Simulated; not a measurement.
# YbN (rocksalt): how the settings move a single-point run

How sensitive is a single-point run of YbN (rocksalt) to its settings? A reference run comes first, then three runs with altered input.

Program: an electronic-structure code. Level of theory: reference: DFT PBE, scalar-relativistic, plane waves, PAW. These are calculated values, not measurements.

5 further runs of the same task are left out: 3 that didn't finish, 2 set aside as unsound or not needed.

## 1. Starting point

Symmetry: Fm-3m, No. 225, cubic system. Conventional cell: a = 4.799 Å, b = 4.799 Å, c = 4.799 Å, α = 90.00°, β = 90.00°, γ = 90.00°. Yb (site symmetry m-3m) has 6 N at 2.40 Å as nearest neighbours. N (site symmetry m-3m) is surrounded by 6 Yb at 2.40 Å.

Coordinates:

```cif
data_structure
_symmetry_space_group_name_H-M 'Fm-3m'
_symmetry_Int_Tables_number 225
_cell_length_a 4.7989
_cell_length_b 4.7989
_cell_length_c 4.7989
_cell_angle_alpha 90.000
_cell_angle_beta 90.000
_cell_angle_gamma 90.000
_cell_volume 110.51
loop_
_atom_site_label
_atom_site_type_symbol
_atom_site_symmetry_multiplicity
_atom_site_Wyckoff_symbol
_atom_site_fract_x
_atom_site_fract_y
_atom_site_fract_z
_atom_site_occupancy
Yb1 Yb 4 b 0.50000 0.00000 0.00000 1
N1 N 4 a 0.00000 0.00000 0.00000 1
```

## 2. Reference

File input.yaml:

```yaml
crystal:
  lattice:
    - [0.0, 2.3994400087, 2.3994400087]
    - [2.3994400087, 0.0, 2.3994400087]
    - [2.3994400087, 2.3994400087, 0.0]
  atoms:
    - { symbol: Yb, position: [0.5, 0.5, 0.5], spin: 0.05 }
    - { symbol: "N", position: [0.0, 0.0, 0.0] }
basis:
  ecutwfc: 420
  ecutrho_ratio: 4
kpoints:
  mp_grid: { grid: [12, 12, 12] }
hamiltonian:
  xc: pbe
scf:
  occupations: { method: gaussian, width: 0.05 }
output:
  forces: true
  stress: true
  eigenvalues: true
  populations: true
magnetization:
  spin_polarized: true
```

Started as:

```
dft run input.yaml --threads 2 --pin off --max-ram 2662MiB --backend cpu --events-out ev --progress --plain --runs-dir out
```

## 3. Variant: ecutwfc 250 eV, accuracy medium

Changes to input.yaml since step 2:

```diff
@@ -6,6 +6,6 @@
   atoms:
-    - { symbol: Yb, position: [0.5, 0.5, 0.5], spin: 0.05 }
+    - { symbol: Yb, position: [0.5, 0.5, 0.5], spin: 1.0 }
     - { symbol: "N", position: [0.0, 0.0, 0.0] }
 basis:
-  ecutwfc: 420
+  ecutwfc: "250 eV"
   ecutrho_ratio: 4
@@ -20,5 +20,4 @@
   stress: true
-  eigenvalues: true
-  populations: true
 magnetization:
   spin_polarized: true
+accuracy: medium
```

## 4. Variant: chi_scale 0.0

Changes to input.yaml since step 2:

```diff
@@ -6,3 +6,3 @@
   atoms:
-    - { symbol: Yb, position: [0.5, 0.5, 0.5], spin: 0.05 }
+    - { symbol: Yb, position: [0.5, 0.5, 0.5], spin: 1.0 }
     - { symbol: "N", position: [0.0, 0.0, 0.0] }
@@ -17,2 +17,3 @@
   occupations: { method: gaussian, width: 0.05 }
+  initial_density: { chi_scale: 0.0 }
 output:
@@ -20,4 +21,2 @@
   stress: true
-  eigenvalues: true
-  populations: true
 magnetization:
```

## 5. Changing settings: basis.precision f64, eigensolver.kind davidson

File input.yaml:

```yaml
crystal:
  lattice:
    - [0.0, 2.3994400087, 2.3994400087]
    - [2.3994400087, 0.0, 2.3994400087]
    - [2.3994400087, 2.3994400087, 0.0]
  atoms:
    - { symbol: Yb, position: [0.5, 0.5, 0.5], spin: 1.0 }
    - { symbol: "N", position: [0.0, 0.0, 0.0] }
basis:
  ecutwfc: 420
  ecutrho_ratio: 4
  precision: f64
kpoints:
  mp_grid: { grid: [12, 12, 12] }
hamiltonian:
  xc: pbe
scf:
  occupations: { method: gaussian, width: 0.05 }
  eigensolver: { kind: davidson }
output:
  forces: true
  stress: true
magnetization:
  spin_polarized: true
```

Q: Predict the outcome of this session. Wanted: for each run, ending; energy change; pressure; gap; force.

As calculated:

```tsv
run	ending	energy change	pressure (GPa)	gap (eV)	force (eV/Å)	cycles	time
reference	converged	0	0.0	0.00	0.00	15	4.3 s
1: ecutwfc 250 eV, accuracy medium	converged	+1.48 eV/atom	11.3	0.00	0.00	13	1.8 s
2: chi_scale 0.0	converged	0.0 meV/atom	0.0	0.00	0.00	16	4.2 s
3: basis.precision f64, eigensolver.kind davidson	converged	0.0 meV/atom	0.0	0.00	0.00	16	4.8 s
```

Residual by cycle in the longest SCF loop of each run; runs are numbered as in the table. The quantity is the density residual dr2, in eV.

```tsv
cycle	reference	run 1	run 2	run 3
1	10	9.12	10.1	10.3
2	2.43	1.66	2.45	2.72
4	0.13	0.0947	0.131	0.0877
5	0.0134	0.0111	0.014	0.00308
6	0.00323	7.2e-4	0.00348	0.015
8	2.9e-4	5.5e-6	4.9e-4	3.1e-5
9	1.5e-4	1.6e-7	3.9e-4	2.5e-5
11	1.9e-6	2.2e-8	7.6e-6	3.3e-7
12	1.7e-7	1.2e-7	1.5e-6	1.3e-6
13	7.0e-8	2.3e-9	3.8e-7	8.1e-8
15	3.6e-8	-	5.1e-9	1.9e-8
16	-	-	1.9e-9	1.1e-8
```

**Reading.** Of the converged runs whose energies compare with the reference's, «ecutwfc 250 eV, accuracy medium» moves the energy most (+1.48 eV/atom). Run 1 ran under the cutoff that the potentials recommend, as the log warns, so basis error is mixed into its values. Of the variants the dearest is «basis.precision f64, eigensolver.kind davidson» (4.8 s), the cheapest «ecutwfc 250 eV, accuracy medium» (1.8 s), on a shared host.

Time and hardware: 6 timed runs behind this (inputs of 2 atoms; 2 unconverged or failed) lasted 1.8 to 70 s of wall time each (median 4.6 s), on 2 threads of Arm Neoverse V2. Among them: PBE single point, 4.3 s. The machines were shared, so the times are rough. The program was a development build.
